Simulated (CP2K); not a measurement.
# UKT2/SZV-MOLOPT-SR-GTH (core potential, ngrids 5) run of CH4As (SMILES C[AsH])

What is the vertical ionisation energy of CH4As at UKT2/SZV-MOLOPT-SR-GTH (core potential, ngrids 5)? 

The calculation is run with CP2K 2026.2.

2 further runs of the same task are left out: 1 that didn't finish, 1 set aside as unsound or not needed.

**1. The structure to begin with**

CH4As: 6 atoms, total charge 0, spin state doublet. As SMILES, `C[AsH]`. Geometry: relaxed at PBE0-D4/def2-TZVP.

Bond lengths: C1–As2 1.967 Å, C1–H3 1.091 Å, C1–H4 1.090 Å, C1–H5 1.091 Å, As2–H6 1.530 Å. Angles: C1–As2–H6 94.2°, As2–C1–H3 110.3°, As2–C1–H4 109.1°, As2–C1–H5 110.4°, H3–C1–H4 109.2°, H3–C1–H5 108.6°, H4–C1–H5 109.2°.

**2. Energy and gradient at UKT2/SZV-MOLOPT-SR-GTH (core potential, ngrids 5)**

Input file molecule.xyz:

```xyz
6

C      0.022300    -0.363400    -0.429300
As     0.319400     0.121300     1.453800
H     -1.034100    -0.264500    -0.684500
H      0.333200    -1.396000    -0.584800
H      0.601600     0.288500    -1.085200
H     -0.200200     1.550100     1.283800
```

Input file gas.inp:

```
&GLOBAL
    PROJECT_NAME gas
    RUN_TYPE ENERGY_FORCE
    PRINT_LEVEL MEDIUM
&END GLOBAL
&FORCE_EVAL
    METHOD QUICKSTEP
    &DFT
        BASIS_SET_FILE_NAME BASIS_MOLOPT
        POTENTIAL_FILE_NAME GTH_POTENTIALS
        MULTIPLICITY 2
        UNRESTRICTED_KOHN_SHAM T
        &QS
            METHOD GAPW
            EPS_DEFAULT 1.0E-10
        &END QS
        &MGRID
            CUTOFF 280
            REL_CUTOFF 40
            NGRIDS 5
        &END MGRID
        &POISSON
            PERIODIC NONE
            POISSON_SOLVER WAVELET
        &END POISSON
        &SCF
            SCF_GUESS ATOMIC
            EPS_SCF 5.0E-07
            MAX_SCF 30
            &OT
                MINIMIZER DIIS
                PRECONDITIONER FULL_SINGLE_INVERSE
            &END OT
            &OUTER_SCF
                EPS_SCF 5.0E-07
                MAX_SCF 5
            &END OUTER_SCF
        &END SCF
        &XC
            &XC_FUNCTIONAL
                &GGA_XC_KT2
                &END GGA_XC_KT2
            &END XC_FUNCTIONAL
        &END XC
        &PRINT
            &MOMENTS
                PERIODIC F
                REFERENCE COM
                MAX_MOMENT 1
            &END MOMENTS
            &MO_CUBES
                NLUMO 3
                NHOMO -1
                WRITE_CUBE F
            &END MO_CUBES
            &HIRSHFELD OFF
            &END HIRSHFELD
        &END PRINT
    &END DFT
    &SUBSYS
        &CELL
            ABC 9.9 9.9 9.9
            PERIODIC NONE
        &END CELL
        &TOPOLOGY
            COORD_FILE_NAME molecule.xyz
            COORD_FILE_FORMAT XYZ
            &CENTER_COORDINATES
            &END CENTER_COORDINATES
        &END TOPOLOGY
        &KIND C
            BASIS_SET SZV-MOLOPT-SR-GTH-q4
            POTENTIAL GTH-PBE-q4
        &END KIND
        &KIND As
            BASIS_SET SZV-MOLOPT-SR-GTH-q5
            POTENTIAL GTH-PBE-q5
        &END KIND
        &KIND H
            BASIS_SET SZV-MOLOPT-SR-GTH-q1
            POTENTIAL GTH-PBE-q1
        &END KIND
    &END SUBSYS
    &PRINT
        &FORCES ON
        &END FORCES
    &END PRINT
&END FORCE_EVAL
```

Run with:

```sh
$ OMP_NUM_THREADS=1 cp2k.psmp gas.inp > gas.out
```

The log of the run:

```text
CP2K| version string:                                       CP2K version 2026.2
[...]
 GLOBAL| Method name                                                        CP2K
[...]
 GLOBAL| Run type                                                   ENERGY_FORCE
[...]
 DFT| Spin unrestricted (spin-polarized) Kohn-Sham calculation               UKS
 DFT| Multiplicity                                                             2
[...]
 DFT| Charge                                                                   0
[...]
 FUNCTIONAL| GGA_XC_KT2:
[...]
 QS| Method:                                                                GAPW
[...]
 QS| Density cutoff [a.u.]:                                                140.0
[...]
 QS| Relative density cutoff [a.u.]:                                        20.0
[...]
                             - Atoms:                                          6
[...]
                             - Spherical basis functions:                     12
[...]
 Number of electrons:                                                          7
[...]
     1 OT DIIS     0.80E-01    1.9     0.15530129       -13.1868385096 -1.32E+01
[...]
     7 OT DIIS     0.80E-01    1.6     0.00000028       -14.2281078329 -8.56E-12
  *** SCF run converged in     7 steps ***
[...]
  Overlap energy of the core charge distribution:               0.00000129918731
  Self energy of the core charge distribution:                -32.53915336675615
  Core Hamiltonian energy:                                      9.54489625041006
  Hartree energy:                                              19.21087861776173
  Exchange-correlation energy:                                 -4.66118559717022
[...]
                     Mulliken Population Analysis
 #  Atom  Element  Kind  Atomic population (alpha,beta) Net charge  Spin moment
       1     C        1         2.170691     2.222624    -0.393314    -0.051933
       2     As       2         3.041879     1.983514    -0.025392     1.058365
       3     H        3         0.448878     0.430667     0.120455     0.018210
       4     H        3         0.440252     0.438518     0.121231     0.001734
       5     H        3         0.448832     0.430744     0.120425     0.018088
       6     H        3         0.449470     0.493934     0.056596    -0.044464
 # Total charge and spin        7.000000     6.000000    -0.000000     1.000000
[...]
  Dipole moment [Debye]
    X= -0.4940964E+00 Y=  0.5289580E+00 Z= -0.1298618E+01  Total=      1.4867200
[...]
 HOMO - LUMO gap [eV] :    2.998218
 ENERGY| Total FORCE_EVAL ( QS ) energy [hartree]            -14.228107832928107
 FORCES| Atomic forces [hartree/bohr]
 FORCES|   Atom     x               y               z               |f|
 FORCES|      1 -4.36825541E-03 -6.83307062E-03 -2.72786104E-02   2.84586559E-02
 FORCES|      2  4.00759933E-03  4.22278008E-05  1.64507851E-02   1.69319511E-02
 FORCES|      3  1.27556561E-02 -1.24654369E-03  2.50989903E-03   1.30598709E-02
 FORCES|      4 -3.90598657E-03  1.30440620E-02  2.05733198E-03   1.37708714E-02
 FORCES|      5 -7.18635189E-03 -7.98594077E-03  7.39054208E-03   1.30399009E-02
 FORCES|      6 -1.28070231E-03  2.96896334E-03 -1.15664119E-03   3.43405890E-03
 FORCES| Sum     2.19592406E-05 -1.03019756E-05 -2.66933556E-05
 FORCES| Total atomic force                                       3.60676335E-05
[...]
```

It took 63 s on 1 thread of Arm Neoverse V1, shared host; peak memory 0.61 GiB.

**3. The singlet cation, same level**

molecule.xyz is that of step 2.

Input file run.inp:

```
&GLOBAL
  PROJECT_NAME run
  RUN_TYPE ENERGY_FORCE
  PRINT_LEVEL MEDIUM
&END GLOBAL

&FORCE_EVAL
  METHOD Quickstep
  &DFT
    BASIS_SET_FILE_NAME BASIS_MOLOPT
    POTENTIAL_FILE_NAME GTH_POTENTIALS
    CHARGE 1
    &QS
      METHOD GAPW
      EPS_DEFAULT 1.0E-10
    &END QS
    &MGRID
      CUTOFF 280
      REL_CUTOFF 40
      NGRIDS 5
    &END MGRID
    &POISSON
      PERIODIC NONE
      POISSON_SOLVER WAVELET
    &END POISSON
    &SCF
      SCF_GUESS ATOMIC
      EPS_SCF 5.0E-07
      MAX_SCF 80
      ADDED_MOS 5
      &DIAGONALIZATION
        ALGORITHM STANDARD
      &END DIAGONALIZATION
      &MIXING
        METHOD DIRECT_P_MIXING
        ALPHA 0.4
      &END MIXING
    &END SCF
    &XC
      &XC_FUNCTIONAL
        &GGA_XC_KT2
        &END GGA_XC_KT2
      &END XC_FUNCTIONAL
    &END XC
    &PRINT
      &MOMENTS
        PERIODIC F
        REFERENCE COM
        MAX_MOMENT 1
      &END MOMENTS
      &MO ON
        ENERGIES T
        OCCUPATION_NUMBERS T
        NDIGITS 6
        &EACH
          QS_SCF 0
        &END EACH
        ADD_LAST NUMERIC
      &END MO
      &HIRSHFELD OFF
      &END HIRSHFELD
    &END PRINT
  &END DFT
  &SUBSYS
    &CELL
      ABC 9.9 9.9 9.9
      PERIODIC NONE
    &END CELL
    &TOPOLOGY
      COORD_FILE_NAME molecule.xyz
      COORD_FILE_FORMAT XYZ
      &CENTER_COORDINATES
      &END CENTER_COORDINATES
    &END TOPOLOGY
    &KIND C
      BASIS_SET SZV-MOLOPT-SR-GTH-q4
      POTENTIAL GTH-PBE-q4
    &END KIND
    &KIND As
      BASIS_SET SZV-MOLOPT-SR-GTH-q5
      POTENTIAL GTH-PBE-q5
    &END KIND
    &KIND H
      BASIS_SET SZV-MOLOPT-SR-GTH-q1
      POTENTIAL GTH-PBE-q1
    &END KIND
  &END SUBSYS
  &PRINT
    &FORCES ON
    &END FORCES
  &END PRINT
&END FORCE_EVAL
```

Run with:

```sh
$ OMP_NUM_THREADS=1 cp2k.psmp -i run.inp > run.out 2>&1
```

The log of the run:

```text
CP2K| version string:                                       CP2K version 2026.2
[...]
 GLOBAL| Method name                                                        CP2K
[...]
 GLOBAL| Run type                                                   ENERGY_FORCE
[...]
 DFT| Spin restricted Kohn-Sham (RKS) calculation                            RKS
 DFT| Multiplicity                                                             1
[...]
 DFT| Charge                                                                   1
[...]
 FUNCTIONAL| GGA_XC_KT2:
[...]
 QS| Method:                                                                GAPW
[...]
 QS| Density cutoff [a.u.]:                                                140.0
[...]
 QS| Relative density cutoff [a.u.]:                                        20.0
[...]
                             - Atoms:                                          6
[...]
                             - Spherical basis functions:                     12
[...]
 Number of electrons:                                                         12
[...]
     1 P_Mix/Diag. 0.40E+00    1.4     0.94030705       -13.0398049512 -1.30E+01
[...]
    13 DIIS/Diag.  0.39E-06    1.0     0.00000040       -13.9111658768 -8.74E-13
  *** SCF run converged in    13 steps ***
[...]
  Overlap energy of the core charge distribution:               0.00000129918731
  Self energy of the core charge distribution:                -32.53915336675615
  Core Hamiltonian energy:                                      8.82321109555557
  Hartree energy:                                              19.84620735587769
  Exchange-correlation energy:                                 -4.26525542481542
[...]
                     Mulliken Population Analysis
 #  Atom  Element  Kind  Atomic population                           Net charge
       1     C        1          4.392581                             -0.392581
       2     As       2          4.359163                              0.640837
       3     H        3          0.797527                              0.202473
       4     H        3          0.810860                              0.189140
       5     H        3          0.797669                              0.202331
       6     H        3          0.842200                              0.157800
 # Total charge                             12.000000                  1.000000
[...]
  Dipole moment [Debye]
    X= -0.7637987E+00 Y=  0.8530990E+00 Z= -0.1955955E+01  Total=      2.2664784
 ENERGY| Total FORCE_EVAL ( QS ) energy [hartree]            -13.911165876810820
 FORCES| Atomic forces [hartree/bohr]
 FORCES|   Atom     x               y               z               |f|
 FORCES|      1  6.42538546E-03 -2.09414907E-02 -3.21923594E-03   2.21403499E-02
 FORCES|      2  6.06367253E-03 -1.54743902E-02  3.68983594E-03   1.70246811E-02
 FORCES|      3 -9.05718578E-04  5.55129731E-03 -6.57673698E-04   5.66301709E-03
 FORCES|      4 -2.15551457E-03  7.70574946E-03  2.01428794E-03   8.25119226E-03
 FORCES|      5 -2.88449451E-03  4.90068324E-03 -1.60689257E-04   5.68883343E-03
 FORCES|      6 -6.52107488E-03  1.82476064E-02 -1.69268479E-03   1.94515999E-02
 FORCES| Sum     2.22554498E-05 -1.05445331E-05 -2.61598006E-05
 FORCES| Total atomic force                                       3.59280864E-05
[...]
```

It took 15 s on 1 thread of Arm Neoverse V1, shared host; peak memory 0.5 GiB.

**4. Summary of results**

At UKT2/SZV-MOLOPT-SR-GTH (core potential, ngrids 5):

| quantity | value |
| --- | --- |
| doublet CH4As: total energy | -14.22811 Eh |
| doublet CH4As: dipole moment | 1.49 D |
| doublet CH4As: HOMO energy (highest over α and β) | -4.51 eV |
| doublet CH4As: LUMO energy (lowest over α and β) | -2.62 eV |
| doublet CH4As: ⟨S²⟩ | 0.753 |
| doublet CH4As: largest force on an atom | 1.463 eV/Å |
| singlet cation: total energy | -13.91117 Eh |
| singlet cation: HOMO energy | -14.22 eV |
| singlet cation: LUMO energy | -12.54 eV |
| singlet cation: HOMO–LUMO gap | 1.68 eV |
| singlet cation: largest force on an atom | 1.139 eV/Å |
| vertical ionisation energy (to the singlet cation) | 8.624 eV |

The vertical ionisation energy comes to 8.62 eV (832 kJ/mol). The largest force (doublet CH4As) is 1.46 eV/Å: the shape isn't a stationary point for this species at this level. Only the singlet of the ionised species was computed; a triplet could lie lower. In a minimal basis such a difference can be off by several eV, whatever the method.
